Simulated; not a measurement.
# CdPtF3: one candidate of a structure search

Where does this trial cell of CdPtF3 go when cell and atoms are let free?

Program: an electronic-structure code. Level of theory: DFT PBE, scalar-relativistic, plane waves, PAW. These are calculated values, not measurements.

### Step 1. The system as given

It takes space group P4mm (No. 99, tetragonal). The conventional cell has a = 3.849 Å, b = 3.849 Å, c = 4.730 Å, α = 90.00°, β = 90.00°, γ = 90.00°. Cd (site symmetry 4mm) has 5 F at 1.69 to 2.01 Å as nearest neighbours. Pt (site symmetry 4mm) is surrounded by 4 F at 2.42 Å. F (site symmetry 2mm) has 2 Cd at 2.01 Å and 2 Pt at 2.42 Å as nearest neighbours. Around F (site symmetry 4mm) lie 1 Cd at 1.69 Å.

Structure file:

```cif
data_structure
_symmetry_space_group_name_H-M 'P 1'
_symmetry_Int_Tables_number 1
_cell_length_a 3.8487
_cell_length_b 3.8487
_cell_length_c 4.7301
_cell_angle_alpha 90.000
_cell_angle_beta 90.000
_cell_angle_gamma 90.000
_cell_volume 70.06
loop_
_atom_site_label
_atom_site_type_symbol
_atom_site_fract_x
_atom_site_fract_y
_atom_site_fract_z
_atom_site_occupancy
Cd1 Cd 0.00000 0.00000 0.00000 1
Pt1 Pt 0.50000 0.50000 0.57080 1
F1 F 0.50000 0.00000 0.88060 1
F2 F 0.00000 0.50000 0.88060 1
F3 F 0.00000 0.00000 0.35800 1
```

A structure generator made this guess: species swapped into a database cell of VPbO3 (P4mm, No. 99), with Cd on the V sites, Pt on the Pb sites and F on the O sites. The dimensions are guesses.

### Step 2. Probe: one point on a coarse mesh

File input.yaml:

```yaml
crystal:
  lattice:
    - [3.8486721, 0.0, 0.0]
    - [0.0, 3.8486721, 0.0]
    - [0.0, 0.0, 4.73005704]
  atoms:
    - { symbol: Cd, position: [0.0, 0.0, 0.0] }
    - { symbol: Pt, position: [0.5, 0.5, 0.57080001] }
    - { symbol: F, position: [0.5, 0.0, 0.88059998] }
    - { symbol: F, position: [0.0, 0.5, 0.88059998] }
    - { symbol: F, position: [0.0, 0.0, 0.35800001] }
basis:
  ecutwfc: 420
kpoints:
  mp_grid: { grid: [4, 4, 4] }
hamiltonian:
  xc: pbe
scf:
  occupations: { method: gaussian, width: 0.1 }
  lower_state_search: "off"
output:
  forces: true
  stress: true
  eigenvalues: true
```

On the command line:

```sh
$ dft run input.yaml --threads 1 --pin off --max-ram 2560MiB --backend cpu --events-out ev --progress --plain --runs-dir out
```

What it wrote, shortened:

```text
[...]
SCF converged after 10 iterations
Free energy (F): -23194.686805 eV
[...]
E sigma→0 (E₀):  -23194.660325 eV
Entropy (-TS):   -0.052959 eV (-10.592 meV/atom)
Fermi energy:    9.797033 eV
[...]
--- Forces (eV/Å), atoms counted from 1 ---
  atom   1  Cd     0.00000000     0.00000000    -9.95774253
  atom   2  Pt    -0.00000000     0.00000000    -0.59370927
  atom   3  F     -0.00000000     0.00000000    -1.86768407
  atom   4  F     -0.00000000     0.00000000    -1.86768407
  atom   5  F      0.00000000     0.00000000    14.28725135
[...]
--- Stress (GPa, compression-positive) ---
       30.183122       0.000000      -0.000000
        0.000000      30.183122       0.000000
       -0.000000       0.000000      63.583407
  P = ⅓ Tr σ = 41.3166 GPa (413.166 kbar)
--- Band table (eV; the first three rows and the last of 18) ---
[...]
```

Run time: 2.6 s. Hardware: 1 thread of Intel Xeon 6975P-C (Granite Rapids), shared host; peak memory 0.38 GiB.

The probe gives pressure 41.3 GPa, largest force 14.29 eV/Å, gap on this mesh none (metal). A guess like this is first relaxed loosely on the coarse mesh.

### Step 3. Spin check on a coarse mesh

input.yaml: that of step 2 with these lines changed.

```diff
@@ -7,3 +7,3 @@
     - { symbol: Cd, position: [0.0, 0.0, 0.0] }
-    - { symbol: Pt, position: [0.5, 0.5, 0.57080001] }
+    - { symbol: Pt, position: [0.5, 0.5, 0.57080001], spin: 1.0 }
     - { symbol: F, position: [0.5, 0.0, 0.88059998] }
@@ -24 +24,4 @@
   eigenvalues: true
+  populations: true
+magnetization:
+  spin_polarized: true
```

On the command line:

```sh
$ dft run input.yaml --threads 1 --pin off --max-ram 2560MiB --backend cpu --events-out ev --progress --plain --runs-dir out
```

What it wrote, shortened:

```text
[...]
SCF converged after 15 iterations
Magnetization: 1.0901 μB (30.0451 up, 28.9549 down)
Absolute magnetization: 1.1063 μB (∫|ρ↑−ρ↓|, with the PAW one-centre terms)
Spin contamination: 0.0056 ħ² per cell (⟨S²⟩ above its minimum at these occupations)
[...]
        0.000000      30.253744       0.000000
       -0.000000       0.000000      64.081440
  P = ⅓ Tr σ = 41.5296 GPa (415.296 kbar)
--- Band table (eV; the first three rows and the last of 36) ---
[...]
--- Löwdin populations: 5 sites ---
  site symbol       q [e]    m [muB]
     0     Cd     18.3854     0.0012
     1     Pt     17.4137     0.9732
     2      F      7.6427     0.0531
     3      F      7.6427     0.0531
     4      F      7.6815     0.0087
  spilling = 0.003965 (of n_electrons = 59.000000)
```

It took 8.9 s on 1 thread of Intel Xeon 6975P-C (Granite Rapids), shared host; peak memory 0.42 GiB.

Site by site:

```csv
atom,moment in the atom's sphere (μB),Löwdin electrons
Cd1,0.00,18.39
Pt2,0.82,17.41
F3,0.05,7.64
F4,0.05,7.64
F5,0.01,7.68
```

The Löwdin counts miss 0.23 of the 59 electrons, which the atomic orbitals do not span, so they are no charges.

The same cell is solved with trial moments on Pt. The largest site moment that stays is 0.82 μB and the cell's total 1.09 μB. 

### Step 4. A loose first relaxation

input.yaml: that of step 3 with these lines changed.

```diff
@@ -27 +27,6 @@
   spin_polarized: true
+relax:
+  adjacent_minimum: "off"
+  f_tol: 0.04
+  max_steps: 70
+  cell: { stress_tol: 0.4 }
```

On the command line:

```sh
$ dft run input.yaml --threads 1 --pin off --max-ram 2560MiB --backend cpu --events-out ev --progress --plain --runs-dir out
```

What it wrote:

```text
Warning: RAYON_NUM_THREADS=1 ignored (pool sized by the plan → 1); use --threads N
Engine: dft, x86_64-unknown-linux-gnu
Pseudopotentials: kind: paw
Pseudopotential: Cd, paw, valence charge 20, recommended cutoff 420 eV (normal), Cd.paw
Pseudopotential: Pt, paw, valence charge 18, recommended cutoff 420 eV (normal), Pt.paw
Pseudopotential: F, paw, valence charge 7, recommended cutoff 420 eV (normal), F.paw
Functional definition: PBE
  parameter kappa = 0.804
  parameter beta = 0.06672455060314922
  exchange = pbe_x(kappa = kappa, mu = beta*pi^2/3)
  correlation = pbe_c(beta = beta)
Crystal: 5 atoms, lattice volume = 70.063 Å³
Basis set: ecut = 420 eV, 1351 PW (Γ), exchange–correlation on 54×54×64 points (8 copies of the dense FFT grid, shifted against one another)
Bands: 36, of which v1, the nominal top of the filled ones, is band 30 counted from 1 (29 counted from 0)
Symmetry: 8 space group operations
Space group: P4mm (ITA 99), of the structure as read, at distance tolerance 4.1e-5 Å
Magnetic group: BNS 99.163 (UNI 823), of the structure as read, at distance tolerance 4.1e-5 Å
k-points: 18 of 64 (time reversal used)
Non-local potential: Cd, projectors of the file, l = 0: 3, l = 1: 2, l = 2: 2, l = 3: 1
Non-local potential: Pt, projectors of the file, l = 0: 3, l = 1: 2, l = 2: 2, l = 3: 1
Non-local potential: F, projectors of the file, l = 0: 2, l = 1: 2, l = 2: 1
PAW form: soft (Blöchl's): semilocal exchange-correlation on the pseudo side does not see the compensation charge
PAW one-centre angular grid: Cd, 590 points (default); XC on 64 Gauss nodes
PAW one-centre angular grid: Pt, 590 points (default); XC on 64 Gauss nodes
PAW one-centre angular grid: F, 110 points (default); XC on 64 Gauss nodes
Initial density: superposition of atomic densities (chi_scale 0.1, normalization cell, long waves kept (reshape's long-wave potential 0.03 eV rms))
Starting moments: Σ|m| = 1 μB on 1 of 5 sites
Initial wavefunctions: pseudopotential atomic-orbital guess
Functional: x = pbe(κ = 0.804, μ = 0.2195149727645171), c = pbe(β = 0.06672455060314922)
SCF iter   1: F=—  HF=-23202.767183 eV  |F-HF|=—  |Δ(HF+E_count)|=         —  Δρ=1.26e-1 (↑9.34e-2 ↓1.26e-1)  dr2=3.16e1  dr2_m=3.98e-1  M=0.871 μB ∫|m|=0.872 μB  β_m=0.30  ethr=3.10e-3  ⟨swp⟩=5.5  Hψ=4957  notcnv=0
preconditioner: auto → Kerker (q_TF=auto, 2.651 Å⁻¹)  [metal: Δε(μ)=0.011 eV  Ē_g=14.583 eV  σ=0.100 eV  W_gap=0.06  n_scr=18 (ndim 8)  ℏωp=29.1 eV  f_vac=0.072  D(μ)=6.23/eV (n_scr^D=82)]
spin=Collinear: Kerker preconditioning applied to the charge; magnetization (m = ρ↑ − ρ↓) channel mixes plain (no charge-response kernel on spin).
SCF iter   2: F=—  HF=-23196.652333 eV  |F-HF|=—  |Δ(HF+E_count)|=    6.11e0  Δρ=4.60e-2 (↑4.16e-2 ↓4.60e-2)  dr2=5.76e0  dr2_m=7.26e-2  M=1.031 μB ∫|m|=1.038 μB  β_m=1.00  ethr=3.10e-3  ⟨swp⟩=3.0  Hψ=2870  notcnv=0  defer=52
SCF iter   3: F=—  HF=-23195.199033 eV  |F-HF|=—  |Δ(HF+E_count)|=    1.45e0  Δρ=2.02e-2 (↑1.99e-2 ↓2.02e-2)  dr2=1.23e0  dr2_m=8.80e-3  M=1.053 μB ∫|m|=1.073 μB  β_m=1.00  ethr=3.10e-3  ⟨swp⟩=2.1  Hψ=2444  notcnv=0  defer=52
SCF iter   4: F=—  HF=-23194.869968 eV  |F-HF|=—  |Δ(HF+E_count)|=   3.29e-1  Δρ=1.24e-2 (↑1.08e-2 ↓1.24e-2)  dr2=2.61e-1  dr2_m=3.25e-3  M=1.096 μB ∫|m|=1.126 μB  β_m=1.00  ethr=2.08e-3  ⟨swp⟩=2.1  Hψ=2437  notcnv=0  defer=50
SCF iter   5: F=—  HF=-23194.824474 eV  |F-HF|=—  |Δ(HF+E_count)|=   4.55e-2  Δρ=5.09e-3 (↑4.84e-3 ↓5.09e-3)  dr2=6.42e-2  dr2_m=3.16e-4  M=1.092 μB ∫|m|=1.112 μB  β_m=0.30  ethr=4.42e-4  ⟨swp⟩=2.8  Hψ=2359  notcnv=0  defer=50
SCF iter   6: F=—  HF=-23194.809830 eV  |F-HF|=—  |Δ(HF+E_count)|=   1.46e-2  Δρ=2.89e-3 (↑2.51e-3 ↓2.89e-3)  dr2=1.20e-2  dr2_m=2.80e-4  M=1.091 μB ∫|m|=1.109 μB  β_m=0.30  ethr=1.09e-4  ⟨swp⟩=2.4  Hψ=2269  notcnv=0  defer=51
Mixer restart at iter 6: flushing history
spin-set hold released at iteration 6 (site moments contracting): the magnetisation degrees of freedom join the quasi-Newton model from the next iteration; the mixer history was flushed
SCF iter   7: F=—  HF=-23194.811796 eV  |F-HF|=—  |Δ(HF+E_count)|=   1.97e-3  Δρ=2.04e-3 (↑1.82e-3 ↓2.04e-3)  dr2=7.73e-3  dr2_m=1.48e-4  M=1.091 μB ∫|m|=1.109 μB  β_m=0.65  ethr=2.03e-5  ⟨swp⟩=1.0  Hψ=1290  notcnv=0  defer=51
SCF iter   8: F=—  HF=-23194.814694 eV  |F-HF|=—  |Δ(HF+E_count)|=   2.90e-3  Δρ=7.20e-4 (↑6.15e-4 ↓7.20e-4)  dr2=1.62e-3  dr2_m=1.83e-5  M=1.091 μB ∫|m|=1.107 μB  β_m=0.73  ethr=1.31e-5  ⟨swp⟩=2.3  Hψ=2126  notcnv=0  defer=51
SCF iter   9: F=—  HF=-23194.814979 eV  |F-HF|=—  |Δ(HF+E_count)|=   2.85e-4  Δρ=2.84e-4 (↑2.76e-4 ↓2.84e-4)  dr2=4.10e-4  dr2_m=4.12e-7  M=1.091 μB ∫|m|=1.107 μB  β_m=0.87  ethr=2.75e-6  ⟨swp⟩=2.1  Hψ=1736  notcnv=0  defer=51
SCF iter  10: F=—  HF=-23194.815097 eV  |F-HF|=—  |Δ(HF+E_count)|=   1.18e-4  Δρ=1.11e-4 (↑1.00e-4 ↓1.11e-4)  dr2=4.23e-5  dr2_m=1.33e-7  M=1.090 μB ∫|m|=1.106 μB  β_m=0.88  ethr=6.96e-7  ⟨swp⟩=2.0  Hψ=1848  notcnv=0  defer=50
SCF iter  11: F=—  HF=-23194.815045 eV  |F-HF|=—  |Δ(HF+E_count)|=   5.20e-5  Δρ=7.97e-5 (↑7.22e-5 ↓7.97e-5)  dr2=1.60e-5  dr2_m=1.35e-7  M=1.090 μB ∫|m|=1.106 μB  β_m=0.89  ethr=7.17e-8  ⟨swp⟩=2.1  Hψ=1913  notcnv=0  defer=50
SCF iter  12: F=—  HF=-23194.815048 eV  |F-HF|=—  |Δ(HF+E_count)|=   2.70e-6  Δρ=3.86e-5 (↑3.08e-5 ↓3.86e-5)  dr2=4.34e-6  dr2_m=7.93e-8  M=1.090 μB ∫|m|=1.106 μB  β_m=0.93  ethr=2.71e-8  ⟨swp⟩=2.0  Hψ=1843  notcnv=0  defer=50
SCF iter  13: F=—  HF=-23194.815049 eV  |F-HF|=—  |Δ(HF+E_count)|=   6.95e-7  Δρ=1.65e-5 (↑1.01e-5 ↓1.65e-5)  dr2=5.57e-7  dr2_m=2.77e-8  M=1.090 μB ∫|m|=1.106 μB  β_m=0.96  ethr=7.36e-9  ⟨swp⟩=2.0  Hψ=1853  notcnv=0  defer=50
iter 14 did not close the SCF: its close was put off for a magnetic moment that had not settled (scf_convergence_deferred on its scf_iter line)
SCF iter  14: F=-23194.815049 eV  HF=-23194.815049 eV  |F-HF|=1.08e-8  |Δ(HF+E_count)|=   2.88e-8  Δρ=5.25e-6 (↑3.66e-6 ↓5.25e-6)  dr2=5.70e-8  dr2_m=2.85e-9  M=1.090 μB ∫|m|=1.106 μB  β_m=0.98  ethr=1.69e-10  ⟨swp⟩=8.3  Hψ=5695  notcnv=0
SCF iter  15: F=-23194.815049 eV  HF=-23194.815049 eV  |F-HF|=1.62e-9  |Δ(HF+E_count)|=   2.73e-8  Δρ=1.97e-6 (↑1.32e-6 ↓1.97e-6)  dr2=8.73e-9  dr2_m=3.65e-10  M=1.090 μB ∫|m|=1.106 μB  ethr=9.66e-11  ⟨swp⟩=2.0  Hψ=4189  notcnv=0
SCF 1 converged in 15 iterations: F = -23194.815049 eV  dr2 = 8.73e-9
relax step   1: F+E_penalty+E_count = -23194.81504860 eV  Δ(F+E_penalty+E_count) = +0.000e0 eV  max|allowed force component| = 1.431e1 eV/Å  Δτ_max = 0.0000 Å  P = +41.530 GPa  Ω = 70.063 Å³  (15 SCF iters, dr2 threshold 1.00e-7 eV, accepted)
[... from here on, the SCF cycles and remarks between the steps are left out ...]
relax step   2: F+E_penalty+E_count = -23197.68765825 eV  Δ(F+E_penalty+E_count) = -2.873e0 eV  max|allowed force component| = 3.700e0 eV/Å  Δτ_max = 0.1847 Å  P = +9.178 GPa  Ω = 79.386 Å³  energy of the carried Pulay correction = -2.876e-2 eV  (12 SCF iters, dr2 threshold 5.00e-7 eV, accepted)
relax step   3: F+E_penalty+E_count = -23198.09767908 eV  Δ(F+E_penalty+E_count) = -4.100e-1 eV  max|allowed force component| = 1.518e0 eV/Å  Δτ_max = 0.1317 Å  P = +3.418 GPa  Ω = 80.393 Å³  energy of the carried Pulay correction = -3.165e-2 eV  (12 SCF iters, dr2 threshold 5.00e-7 eV, accepted)
relax step   4: F+E_penalty+E_count = -23198.26320145 eV  Δ(F+E_penalty+E_count) = -1.655e-1 eV  max|allowed force component| = 3.865e-1 eV/Å  Δτ_max = 0.1095 Å  P = -0.860 GPa  Ω = 82.944 Å³  energy of the carried Pulay correction = -3.882e-2 eV  (13 SCF iters, dr2 threshold 5.00e-7 eV, accepted)
relax step   5: F+E_penalty+E_count = -23198.38198194 eV  Δ(F+E_penalty+E_count) = -1.188e-1 eV  max|allowed force component| = 4.139e-1 eV/Å  Δτ_max = 0.1946 Å  P = -2.081 GPa  Ω = 85.705 Å³  energy of the carried Pulay correction = -4.631e-2 eV  (12 SCF iters, dr2 threshold 5.00e-7 eV, accepted)
relax step   6: F+E_penalty+E_count = -23198.55712508 eV  Δ(F+E_penalty+E_count) = -1.751e-1 eV  max|allowed force component| = 4.284e-1 eV/Å  Δτ_max = 0.1951 Å  P = -2.427 GPa  Ω = 85.524 Å³  energy of the carried Pulay correction = -4.583e-2 eV  (11 SCF iters, dr2 threshold 5.00e-7 eV, accepted)
relax step   7: F+E_penalty+E_count = -23198.84086014 eV  Δ(F+E_penalty+E_count) = -2.837e-1 eV  max|allowed force component| = 4.733e-1 eV/Å  Δτ_max = 0.1995 Å  P = -1.563 GPa  Ω = 83.186 Å³  energy of the carried Pulay correction = -3.949e-2 eV  (14 SCF iters, dr2 threshold 5.00e-7 eV, accepted)
relax step   8: F+E_penalty+E_count = -23198.82438934 eV  Δ(F+E_penalty+E_count) = +1.647e-2 eV  max|allowed force component| = 4.674e-1 eV/Å  Δτ_max = 0.1571 Å  P = +4.930 GPa  Ω = 79.824 Å³  energy of the carried Pulay correction = -3.002e-2 eV  (12 SCF iters, dr2 threshold 5.00e-7 eV, rejected (line search))
relax step   9: F+E_penalty+E_count = -23198.88014394 eV  Δ(F+E_penalty+E_count) = -3.928e-2 eV  max|allowed force component| = 5.312e-2 eV/Å  Δτ_max = 0.0765 Å  P = -0.686 GPa  Ω = 82.842 Å³  energy of the carried Pulay correction = -3.854e-2 eV  (13 SCF iters, accepted)
relax step  10: F+E_penalty+E_count = -23198.88201890 eV  Δ(F+E_penalty+E_count) = -1.875e-3 eV  max|allowed force component| = 1.606e-2 eV/Å  Δτ_max = 0.0089 Å  P = -0.348 GPa  Ω = 82.921 Å³  energy of the carried Pulay correction = -3.876e-2 eV  (9 SCF iters, dr2 threshold 5.00e-7 eV, accepted)
relax step  11: F+E_penalty+E_count = -23199.17331451 eV  Δ(F+E_penalty+E_count) = -2.913e-1 eV  max|allowed force component| = 9.443e-3 eV/Å  Δτ_max = 0.0000 Å  P = +4.316 GPa  Ω = 82.921 Å³  stress off target by 6.14e0 GPa  SCF on the basis re-selected at this cell (its energy is not comparable with the rows above)  (8 SCF iters)
relax step  12: F+E_penalty+E_count = -23199.25385288 eV  Δ(F+E_penalty+E_count) = -8.054e-2 eV  max|allowed force component| = 1.391e-1 eV/Å  Δτ_max = 0.0651 Å  P = +0.566 GPa  Ω = 86.695 Å³  energy of the carried Pulay correction = -1.362e-2 eV  (12 SCF iters, dr2 threshold 5.00e-7 eV, accepted)
relax step  13: F+E_penalty+E_count = -23199.26295375 eV  Δ(F+E_penalty+E_count) = -9.101e-3 eV  max|allowed force component| = 1.158e-1 eV/Å  Δτ_max = 0.1358 Å  P = +0.082 GPa  Ω = 88.301 Å³  energy of the carried Pulay correction = -2.102e-2 eV  (13 SCF iters, dr2 threshold 5.00e-7 eV, accepted)
relax step  14: F+E_penalty+E_count = -23199.26673627 eV  Δ(F+E_penalty+E_count) = -3.783e-3 eV  max|allowed force component| = 5.596e-2 eV/Å  Δτ_max = 0.0349 Å  P = +0.026 GPa  Ω = 88.000 Å³  energy of the carried Pulay correction = -1.953e-2 eV  (12 SCF iters, dr2 threshold 5.00e-7 eV, accepted)
relax step  15: F+E_penalty+E_count = -23199.26743428 eV  Δ(F+E_penalty+E_count) = -6.980e-4 eV  max|allowed force component| = 1.678e-2 eV/Å  Δτ_max = 0.0147 Å  P = +0.039 GPa  Ω = 87.936 Å³  energy of the carried Pulay correction = -1.923e-2 eV  (11 SCF iters, dr2 threshold 1.96e-7 eV, accepted)
relax step  16: F+E_penalty+E_count = -23199.29329404 eV  Δ(F+E_penalty+E_count) = -2.586e-2 eV  max|allowed force component| = 1.749e-2 eV/Å  Δτ_max = 0.0000 Å  P = +0.196 GPa  Ω = 87.936 Å³  stress off target by 3.80e-1 GPa  SCF on the basis re-selected at this cell (its energy is not comparable with the rows above)  (7 SCF iters)
basis re-selected at this cell: Δ(F+E_penalty+E_count) = -2.586e-2 eV, ΔP = +0.158 GPa vs the last step (what re-selecting the basis moved, of the pressure what is left beyond the Pulay correction that the steps carried, after the strain that the cell walked since its last selection, with what the two solves' SCF thresholds leave and, on support functions, any second-order correction that the steps lacked; it is no measure of the basis error at this ecutwfc). The dense FFT grid was sized anew with the basis: this SCF ran on 32×32×30 points, the steps before it on 30×30×30, so part of this shift can come from that change (see relax.cell in the input reference). This SCF's stress stands 3.80e-1 GPa from its target on what of the cell is left free (relax.cell.stress_tol is 4.00e-1 GPa) and its largest allowed force component is 1.75e-2 eV/Å (relax.f_tol is 4.00e-2 eV/Å): within both
SCF converged after 7 iterations
Magnetization: 0.0000 μB (29.5000 up, 29.5000 down)
Absolute magnetization: 0.0000 μB (∫|ρ↑−ρ↓|, with the PAW one-centre terms)
Spin contamination: 0.0000 ħ² per cell (⟨S²⟩ above its minimum at these occupations)
Per-site moments (μB) at R_I (Å): [(-6.242680770775403e-9, 0.8592153926449316), (2.3722903361055833e-6, 0.9384380095221664), (2.178578941016749e-7, 0.9384380095221664), (2.1785789387922777e-7, 0.9384380095221664), (-1.80351148887574e-8, 0.8592153926449316)]
Free energy (F): -23199.293294 eV
Harris-Foulkes:  -23199.293294 eV  (|F-HF|=4.47e-10)
Internal energy: -23199.287638 eV  (E = F + TS)
E sigma→0 (E₀):  -23199.290466 eV
Entropy (-TS):   -0.005656 eV (-1.131 meV/atom)
Fermi energy:    6.960802 eV
--- Per-component energies (eV) ---
  E_band       = -988.280062
  E_kinetic    = 1758.312993
  E_local      = -8483.688179  (includes V_loc(G=0)·N_el)
  E_nonlocal   = 461.421965
  E_hartree    = 3565.132269
  E_xc         = -671.887862
  E_vxc        = -822.960435  (∫ρ·V_xc dr)
  E_paw        = -14142.218512  (= ΣΔE_a)
  E_vpaw       = -1031.638227  (= ΣTr[D̂ρ^β])
  E_aug_tail   = 0.006403  (compensation charges beyond the density's cutoff)
  E_ewald      = -5686.366714
  E_smearing   = -0.005656  (= −TS)
  E_closure    = 0.000000  (closes the sum)
  Σ components = -23199.293294   (vs F -23199.293294, Δ=0.00e0)
--- Forces (eV/Å), atoms counted from 1 ---
  atom   1  Cd    -0.00000000    -0.00000000    -0.01025570
  atom   2  Pt     0.00000000     0.00000000     0.00218719
  atom   3  F      0.00000000     0.00000000    -0.00471942
  atom   4  F     -0.00000000    -0.00000000    -0.00471942
  atom   5  F     -0.00000000    -0.00000000     0.01748218
  max |Σ_I F_I| component: 2.52e-5 eV/Å
--- Stress (GPa, compression-positive) ---
        0.380327      -0.000000      -0.000000
       -0.000000       0.380327       0.000000
       -0.000000       0.000000      -0.171207
  P = ⅓ Tr σ = 0.1965 GPa (1.965 kbar)
--- Band table (eV; the first three rows and the last of 36) ---
  k-point 0 ↑: bands = ["-94.6472", "-89.9077", "-55.7908", "-55.7908", "-55.6760", "-44.4611", "-44.4611", "-43.6811", "-17.2096", "-17.0296", "-15.4355", "-0.9190", "-0.9190", "-0.7848", "-0.6431", "-0.3569", "0.6678", "0.6678", "1.4489", "1.5114", "1.5114", "2.3072", "2.5895", "3.6901", "3.6901", "5.2768", "5.6696", "5.9149", "6.0002", "6.0002", "6.2935", "10.6664", "14.7117", "14.7117", "15.4540", "16.0058"]
[... 3 lines left out ...]
--- Relaxed structure (14 steps of the walk, 13 accepted, 2 SCFs on fresh bases) ---
  F+E_penalty+E_count = -23199.29329404 eV   max|allowed force component| = 1.749e-2 eV/Å   (the final SCF, on the basis selected at the relaxed cell)
  cell:  # Å, volume = 87.9356 Å³
    - [4.525786732160828, -1.0787974566201502e-33, -1.5777412803069697e-32]
    - [-1.2585970327235086e-33, 4.525786732160828, 0.0]
    - [-1.939060033255261e-32, 0.0, 4.2931525192442495]
  atoms:
    - { symbol: Cd, position: [1.9903972473519445e-33, 1.07069197860935e-82, -0.07104877811949804] }
    - { symbol: Pt, position: [0.5, 0.5, 0.7459069215142984] }
    - { symbol: F, position: [0.5, 8.175372534786475e-67, 0.800505928453138] }
    - { symbol: F, position: [2.747273636194137e-33, 0.5, 0.800505928453138] }
    - { symbol: F, position: [-1.4061637372869814e-33, 0.0, 0.4141299796989243] }
--- Löwdin populations: 5 sites ---
  site symbol       q [e]    m [muB]
     0     Cd     18.4586    -0.0000
     1     Pt     17.5422     0.0000
     2      F      7.5547     0.0000
     3      F      7.5547     0.0000
     4      F      7.7020    -0.0000
  spilling = 0.003183 (of n_electrons = 59.000000)
```

Wall time 2.5 min (1 thread of Intel Xeon 6975P-C (Granite Rapids), shared host); peak memory 0.45 GiB.

Relaxation path:

| step | E - E(step 1) (eV/cell) | largest force component (eV/Å) | pressure (GPa) | volume (Å³) |
| --- | --- | --- | --- | --- |
| 1 | 0.0000 | 14.3149 | 41.53 | 70.06 |
| 2 | -2.8726 | 3.7003 | 9.18 | 79.39 |
| 3 | -3.2826 | 1.5178 | 3.42 | 80.39 |
| 4 | -3.4482 | 0.3865 | -0.86 | 82.94 |
| 5 | -3.5669 | 0.4139 | -2.08 | 85.71 |
| 6 | -3.7421 | 0.4284 | -2.43 | 85.52 |
| 7 | -4.0258 | 0.4733 | -1.56 | 83.19 |
| 8 | -4.0093 | 0.4674 | 4.93 | 79.82 |
| 9 | -4.0651 | 0.0531 | -0.69 | 82.84 |
| 10 | -4.0670 | 0.0161 | -0.35 | 82.92 |
| 11 | -4.3583 | 0.0094 | 4.32 | 82.92 |
| 12 | -4.4388 | 0.1391 | 0.57 | 86.70 |
| 13 | -4.4479 | 0.1158 | 0.08 | 88.30 |
| 14 | -4.4517 | 0.0560 | 0.03 | 88.00 |
| 15 | -4.4524 | 0.0168 | 0.04 | 87.94 |
| 16 | -4.4782 | 0.0175 | 0.20 | 87.94 |

Step 1 is the start. Steps 11, 16 each repeat the geometry before them on a plane-wave basis chosen anew, so the energy can jump there without any move. Step 8 was tried and not accepted.

|  | before | after | change |
| --- | --- | --- | --- |
| a (Å) | 3.849 | 4.526 | +17.6 % |
| b (Å) | 3.849 | 4.526 | +17.6 % |
| c (Å) | 4.730 | 4.293 | -9.2 % |
| volume (Å³/atom) | 14.01 | 17.59 | +25.5 % |
| shortest distance (Å) | 1.693 | 2.083 | +23.0 % |
| space group (0.01 Å) | P4mm | P4mm | same |

The run keeps the 8 symmetry operations of the start, so it could not have lowered the symmetry.

Site by site:

```csv
atom,Löwdin electrons
Cd1,18.46
Pt2,17.54
F3,7.55
F4,7.55
F5,7.70
```

The Löwdin counts miss 0.19 of the 59 electrons, which the atomic orbitals do not span, so they are no charges.

(Continued in part 2 of 2.)
